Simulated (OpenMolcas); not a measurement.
**A workflow on SiN2H4F (SMILES N[Si](N)F)**

We compute a series of 12 runs (ROHF/ANO-XS-MB, CASSCF(7,7)/ANO-XS-VDZP, CASPT2[IPEA 0](7,7)/ANO-XS-VDZP, CASPT2(7,7)/ANO-XS-VDZP, RASSCF(7,7)/ANO-XS-VDZP, PC-NEVPT2(7,7)/ANO-XS-VDZP, CASPT2(6,7)/ANO-XS-VDZP) of FH4N2Si. 

The results are computed with OpenMolcas 26.06.

1 further run of the same task is left out (it didn't finish).

## (1) Starting point

SiN2H4F has 8 atoms, charge 0, and is taken as a doublet. As SMILES, `N[Si](N)F`. The coordinates come from a PBE0-D4/def2-TZVP relaxation. This is one conformer, not always the lowest.

Bond lengths: N1–Si2 1.712 Å, Si2–N3 1.701 Å, Si2–F4 1.611 Å, N1–H5 1.008 Å, N1–H6 1.008 Å, N3–H7 1.005 Å, N3–H8 1.009 Å. Angles: N1–Si2–N3 106.6°, N1–Si2–F4 103.4°, N3–Si2–F4 115.9°, Si2–N1–H5 119.3°, Si2–N1–H6 119.1°, Si2–N3–H7 121.7°, Si2–N3–H8 121.3°, H5–N1–H6 111.5°, H7–N3–H8 112.7°.

## (2) A single-point energy at ROHF/ANO-XS-MB (DKH2) (run 1)

File step1.inp:

```
&GATEWAY
Coord
8
angstrom
N       -0.814900       1.031500      -0.359900
Si       0.517200      -0.020700      -0.581300
N        0.780300      -0.793300       0.910700
F        0.045300      -0.971200      -1.794000
H       -1.331700       1.348900      -1.165000
H       -0.763800       1.744700       0.350200
H        1.648600      -1.254800       1.120500
H        0.011100      -1.142300       1.463200
Basis=ANO-XS-MB
Group=NoSym
&SEWARD
Relativistic=R02E00
&SCF
UHF
Spin=2
PrOrbitals=1 1
&RASSCF
FileOrb=$Project.UnaOrb
Spin=2
Nactel=1 0 0
Inactive=20
Ras2=1
OutOrbitals=Canonical
OrbListing=Few
```

Started as:

```sh
$ export MOLCAS_MEM=1860
$ pymolcas step1.inp > step1.log
```

Output:

```text
--- Start Module: gateway ---
[...]
--- Stop Module: gateway /rc=_RC_ALL_IS_WELL_ ---
[...]
      Basis functions           28
[...]
--- Start Module: scf ---
[...]
       Convergence after  13 Iterations
[...]
::    Total SCF energy                               -500.0551041799
[...]
      Total spin, S                                     0.5026046845
[...]
--- Stop Module: scf /rc=_RC_ALL_IS_WELL_ ---
[...]
--- Start Module: rasscf ---
[...]
      Number of active orbitals                  1
[...]
      Spin quantum number                      0.5
[...]
      Active orbitals                            1
[...]
      Number of CSFs                             1
[...]
      Number of root(s) required                 1
[...]
      Convergence after  8 iterations
[...]
      printout of CI-coefficients larger than  0.05 for root  1
      energy=    -500.054053
      conf/sym  1     Coeff  Weight
             1  u   1.00000 1.00000
      Natural orbitals and occupation numbers for root  1
      sym 1:   1.000000
      ************************************************************************************************************************
      *                                                    Final results                                                     *
[...]
::    RASSCF root number  1 Total energy:   -500.05405328
[...]
      Total electronic charge=   41.000000
      Total            charge=   -0.000000
[...]
      Dipole Moment (debye):
      Origin of the operator (angstrom)=    0.1823   -0.1898   -0.5170
                   X=  9.9292E-01               Y=  1.8032E+00               Z=  1.9931E+00           Total=  2.8653E+00
      Quadrupole Moment (debye*angstrom):
[...]
--- Stop Module: rasscf /rc=_RC_ALL_IS_WELL_ ---
[...]
```

Wall time 4.5 s (1 thread of AMD EPYC 7R43 (Zen 3), shared host); peak memory 0.37 GiB.

## (3) The vertical excitations at CASSCF(7,7)/ANO-XS-VDZP (DKH2, RICD fitting, 3 states averaged) (run 2)

File step2.input:

```
&GATEWAY
Coord
8
angstrom
N       -0.814900       1.031500      -0.359900
Si       0.517200      -0.020700      -0.581300
N        0.780300      -0.793300       0.910700
F        0.045300      -0.971200      -1.794000
H       -1.331700       1.348900      -1.165000
H       -0.763800       1.744700       0.350200
H        1.648600      -1.254800       1.120500
H        0.011100      -1.142300       1.463200
Basis = ANO-XS-MB
Group = NoSym
&SEWARD
Relativistic = R02E00
&RASSCF
FileOrb = $CurrDir/step1.RasOrb
Alter = 3
1 10 18
1 12 20
1 22 27
Spin = 2
Nactel = 7 0 0
Inactive = 17
Ras2 = 7
CIRoot = 3 3 1
OrbListing = Nothing
>>> COPY $Project.RunFile RUNFIL1
>>> COPY $Project.RasOrb INPORB
&GATEWAY
Coord
8
angstrom
N       -0.814900       1.031500      -0.359900
Si       0.517200      -0.020700      -0.581300
N        0.780300      -0.793300       0.910700
F        0.045300      -0.971200      -1.794000
H       -1.331700       1.348900      -1.165000
H       -0.763800       1.744700       0.350200
H        1.648600      -1.254800       1.120500
H        0.011100      -1.142300       1.463200
Basis = ANO-XS-VDZP
Group = NoSym
RICD
&SEWARD
Relativistic = R02E00
>>> COPY $Project.RunFile RUNFIL2
&EXPBAS
&RASSCF
FileOrb = $Project.ExpOrb
Spin = 2
Nactel = 7 0 0
Inactive = 17
Ras2 = 7
CIRoot = 3 3 1
OrbListing = Few
OrbAppear = Compact
```

Started as:

```sh
$ export MOLCAS_MEM=1860
$ pymolcas step2.input > step2.log
```

Output, cut to the lines that bear on the results:

```text
--- Start Module: gateway ---
[...]
--- Stop Module: gateway /rc=_RC_ALL_IS_WELL_ ---
[...]
      Basis functions           28
[...]
      Number of active orbitals                  7
[...]
      Spin quantum number                      0.5
[...]
      Active orbitals                            7
[...]
      Number of CSFs                           784
[...]
      Number of root(s) required                 3
[...]
      Convergence after 35 iterations
[...]
      Natural orbitals and occupation numbers for root  1
      sym 1:   1.986239   1.979977   1.974990   1.008395   0.022659   0.004165   0.023574
      Natural orbitals and occupation numbers for root  2
      sym 1:   1.981939   1.039863   1.973424   1.918736   0.024969   0.049329   0.011740
      Natural orbitals and occupation numbers for root  3
      sym 1:   1.978847   1.882475   1.962373   0.151634   0.026138   0.967620   0.030915
      ************************************************************************************************************************
      *                                                    Final results                                                     *
[...]
::    RASSCF root number  1 Total energy:   -500.09704389
::    RASSCF root number  2 Total energy:   -499.91420073
::    RASSCF root number  3 Total energy:   -499.80403336
[...]
      Basis functions           80
[...]
--- Start Module: expbas ---
[...]
--- Start Module: rasscf ---
[...]
      Convergence after 29 iterations
[...]
      Natural orbitals and occupation numbers for root  1
      sym 1:   1.984016   1.987990   1.979768   1.003452   0.019753   0.008010   0.017011
      Natural orbitals and occupation numbers for root  2
      sym 1:   1.985924   1.044662   1.979083   1.864585   0.020327   0.092373   0.013046
      Natural orbitals and occupation numbers for root  3
      sym 1:   1.983371   1.862298   1.975329   0.188249   0.021374   0.950213   0.019166
      ************************************************************************************************************************
      *                                                    Final results                                                     *
[...]
::    RASSCF root number  1 Total energy:   -500.43943123
::    RASSCF root number  2 Total energy:   -500.24473230
::    RASSCF root number  3 Total energy:   -500.19024785
[...]
      Total electronic charge=   41.000000
      Total            charge=   -0.000000
[...]
```

Wall time 20 s (1 thread of AMD EPYC 7R43 (Zen 3), shared host); peak memory 0.36 GiB.

The roots found:

```
excited state  energy (eV)
            1        5.298
            2        6.781
```

Run 3 isn't shown in full; the table further down has it.

## (4) The excited states at CASPT2[IPEA 0](7,7)/ANO-XS-VDZP (DKH2, RICD fitting, ipea shift 0 Eh, pt2 variant XMS, 3 states averaged, sigma2 shift 0.3) (run 4)

File step4.input:

```
>>> EXPORT MOLCAS_PRINT=2

&GATEWAY
  Coord
  8
  angstrom
  N       -0.814900       1.031500      -0.359900
  Si       0.517200      -0.020700      -0.581300
  N        0.780300      -0.793300       0.910700
  F        0.045300      -0.971200      -1.794000
  H       -1.331700       1.348900      -1.165000
  H       -0.763800       1.744700       0.350200
  H        1.648600      -1.254800       1.120500
  H        0.011100      -1.142300       1.463200
  Basis=ANO-XS-VDZP
  Group=NoSym
  RICD

&SEWARD
  Relativistic=R02E00

&RASSCF
  FileOrb=$CurrDir/step2.RasOrb
  Spin=2
  Nactel=7 0 0
  Inactive=17
  Ras2=7
  CIRoot=3 3 1
  OrbListing=Few
  OrbAppear=Compact

&CASPT2
  XMultistate=all
  IPEA=0
  Sig2=0.3
  Frozen=0
```

Started as:

```sh
$ export MOLCAS_MEM=1860
$ pymolcas step4.input > step4.log
```

Output:

```text
--- Start Module: gateway ---
[...]
--- Stop Module: gateway /rc=_RC_ALL_IS_WELL_ ---
[...]
      Basis functions           80
[...]
--- Start Module: rasscf ---
[...]
      Number of active orbitals                  7
[...]
      Spin quantum number                      0.5
[...]
      Active orbitals                            7
[...]
      Number of CSFs                           784
[...]
      Number of root(s) required                 3
[...]
      Convergence after  6 iterations
[...]
      printout of CI-coefficients larger than  0.05 for root  1
      energy=    -500.439433
      conf/sym  1111111     Coeff  Weight
             1  222u000  -0.96295 0.92727
             3  2u22000  -0.12854 0.01652
             6  22200u0  -0.16146 0.02607
            80  220u200  -0.06268 0.00393
[...]
      Natural orbitals and occupation numbers for root  1
      sym 1:   1.984014   1.987991   1.979768   1.003452   0.019753   0.008011   0.017011
      Natural orbitals and occupation numbers for root  2
      sym 1:   1.985926   1.044670   1.979083   1.864563   0.020327   0.092385   0.013045
      Natural orbitals and occupation numbers for root  3
      sym 1:   1.983375   1.862258   1.975328   0.188306   0.021375   0.950194   0.019166
      ************************************************************************************************************************
      *                                                    Final results                                                     *
[...]
::    RASSCF root number  1 Total energy:   -500.43943345
::    RASSCF root number  2 Total energy:   -500.24473079
::    RASSCF root number  3 Total energy:   -500.19024715
[...]
      Total electronic charge=   41.000000
      Total            charge=   -0.000000
[...]
      Dipole Moment (debye):
      Origin of the operator (angstrom)=    0.1823   -0.1898   -0.5170
                   X= -2.9927E-01               Y=  2.0407E+00               Z=  1.9513E+00           Total=  2.8393E+00
      Quadrupole Moment (debye*angstrom):
[...]
--- Stop Module: rasscf /rc=_RC_ALL_IS_WELL_ ---
[...]
--- Start Module: caspt2 ---
[...]
 ###    WARNING: User changed nr of frozen orbitals.                         ###
 ###############################################################################
[...]
      Reference weight:           0.84497
[...]
::    XMS-CASPT2 Root  1     Total energy:   -501.02677450
::    XMS-CASPT2 Root  2     Total energy:   -500.83364675
::    XMS-CASPT2 Root  3     Total energy:   -500.78802899
[...]
--- Stop Module: caspt2 /rc=_RC_ALL_IS_WELL_ ---
[...]
```

Wall time 21 s (1 thread of AMD EPYC 7R43 (Zen 3), shared host); peak memory 0.079 GiB.

The roots found:

```
excited state  energy (eV)
            1        5.255
            2        6.497
```

Runs 5 to 11 aren't shown in full; the table further down has their settings and results.

## (5) The singlet cation: a single-point energy at CASPT2(6,7)/ANO-XS-VDZP (DKH2, RICD fitting, ipea shift 0.25 Eh, pt2 variant SS) (run 12)

File step12.input:

```
&GATEWAY
 COORD
 8
 angstrom
 N       -0.814900       1.031500      -0.359900
 Si       0.517200      -0.020700      -0.581300
 N        0.780300      -0.793300       0.910700
 F        0.045300      -0.971200      -1.794000
 H       -1.331700       1.348900      -1.165000
 H       -0.763800       1.744700       0.350200
 H        1.648600      -1.254800       1.120500
 H        0.011100      -1.142300       1.463200
 BASIS
 ANO-XS-VDZP
 GROUP
 NoSym
 RICD

&SEWARD
 RELATIVISTIC
 R02E00

&RASSCF
 FILEORB
 $CurrDir/step2.RasOrb
 SPIN
 1
 NACTEL
 6 0 0
 INACTIVE
 17
 RAS2
 7
 ORBLISTING
 Few
 ORBAPPEAR
 Compact

&CASPT2
 IMAGINARY
 0.2
```

Started as:

```sh
$ export MOLCAS_MEM=1860
$ pymolcas step12.input > step12.log
```

Output:

```text
--- Start Module: gateway ---
[...]
--- Stop Module: gateway /rc=_RC_ALL_IS_WELL_ ---
[...]
      Basis functions           80
[...]
--- Start Module: rasscf ---
[...]
      Number of active orbitals                  7
[...]
      Spin quantum number                      0.0
[...]
      Active orbitals                            7
[...]
      Number of CSFs                           490
[...]
      Number of root(s) required                 1
[...]
      Convergence after 22 iterations
[...]
      printout of CI-coefficients larger than  0.05 for root  1
      energy=    -500.208934
      conf/sym  1111111     Coeff  Weight
             1  2220000  -0.96812 0.93726
            16  2200200   0.05976 0.00357
            41  u2d0u0d   0.05319 0.00283
            44  2022000   0.18958 0.03594
            60  ud2u00d  -0.05404 0.00292
      Natural orbitals and occupation numbers for root  1
      sym 1:   1.981505   1.911786   1.978654   0.084643   0.020091   0.004198   0.019122
      ************************************************************************************************************************
      *                                                    Final results                                                     *
[...]
::    RASSCF root number  1 Total energy:   -500.20893363
[...]
      Total electronic charge=   40.000000
      Total            charge=    1.000000
[...]
      Dipole Moment (debye):
      Origin of the operator (angstrom)=    0.1823   -0.1898   -0.5170
                   X=  1.0767E+00               Y=  3.4302E+00               Z=  2.1298E+00           Total=  4.1787E+00
      Center of Charge (angstrom)
[...]
--- Stop Module: rasscf /rc=_RC_ALL_IS_WELL_ ---
[...]
--- Start Module: caspt2 ---
[...]
      E2 (Variational):          -0.5308303341
      Total energy:            -500.7397639631
[...]
      Reference weight:           0.87431
[...]
::    CASPT2 Root  1     Total energy:   -500.73976396
[...]
--- Stop Module: caspt2 /rc=_RC_ALL_IS_WELL_ ---
[...]
```

Run time: 12 s. Hardware: 1 thread of AMD EPYC 7R43 (Zen 3), shared host; peak memory 0.079 GiB.

## (6) The series

```
run                                                                                                                        level  swaps  integral approximation  partner    energy (Eh)  dipole moment (D) of the reference  wall time
  1                                                                                                        ROHF/ANO-XS-MB (DKH2)      –                    none     base    -500.054053                                2.87      4.5 s
  2                                                              CASSCF(7,7)/ANO-XS-VDZP (DKH2, RICD fitting, 3 states averaged)      3                    RICD     base    -500.439431                                2.44       20 s
  3                       CASSCF(7,7)/ANO-XS-VDZP (DKH2, RICD fitting, 3 states averaged, second multiplicity 4, second roots 1)      0                    RICD     base    -500.439433                                   –       17 s
  4  CASPT2[IPEA 0](7,7)/ANO-XS-VDZP (DKH2, RICD fitting, ipea shift 0 Eh, pt2 variant XMS, 3 states averaged, sigma2 shift 0.3)      0                    RICD     base    -501.026774                                2.44       21 s
  5                         CASPT2(7,7)/ANO-XS-VDZP (DKH2, RICD fitting, ipea shift 0.25 Eh, pt2 variant RMS, 3 states averaged)      0                    RICD     base    -501.010277                                2.44       16 s
  6                                                              RASSCF(7,7)/ANO-XS-VDZP (DKH2, RICD fitting, 3 states averaged)      0                    RICD     base  not converged                                   –      6 min
  7      CASPT2(7,7)/ANO-XS-VDZP (DKH2, RICD fitting, ipea shift 0.25 Eh, pt2 variant XMS, real shift 0.1 Eh, 3 states averaged)      0                    RICD     base    -501.013838                                2.44       16 s
  8                                                              CASSCF(7,7)/ANO-XS-VDZP (DKH2, RICD fitting, 3 states averaged)      0                    RICD     base    -500.439433                                2.44      7.5 s
  9                                            CASSCF(7,7)/ANO-XS-VDZP (DKH2, RICD fitting, multiplet size 2, 3 states averaged)      0                    RICD     base    -500.439433                                   –      8.4 s
 10  CASPT2[IPEA 0](7,7)/ANO-XS-VDZP (DKH2, RICD fitting, ipea shift 0 Eh, pt2 variant SS, real shift 0.1 Eh, 3 states averaged)      0                    RICD  rattled    -500.963531                                2.73       25 s
 11                                 PC-NEVPT2(7,7)/ANO-XS-VDZP (DKH2, RICD fitting, pt2 variant QD-PC-NEVPT2, 3 states averaged)      0                    RICD     base    -501.000344                                2.44       12 s
 12                                             CASPT2(6,7)/ANO-XS-VDZP (DKH2, RICD fitting, ipea shift 0.25 Eh, pt2 variant SS)      0                    RICD   cation    -500.739764                                   –       12 s
```

## (7) Results

```
                    quantity          value
singlet cation: total energy  -500.73976 Eh
```

What this shows: In run 1 the basis is minimal, so the values are rough. All runs together took 8.7 min, the longest 6 min. 1 of the 12 runs did not end normally.
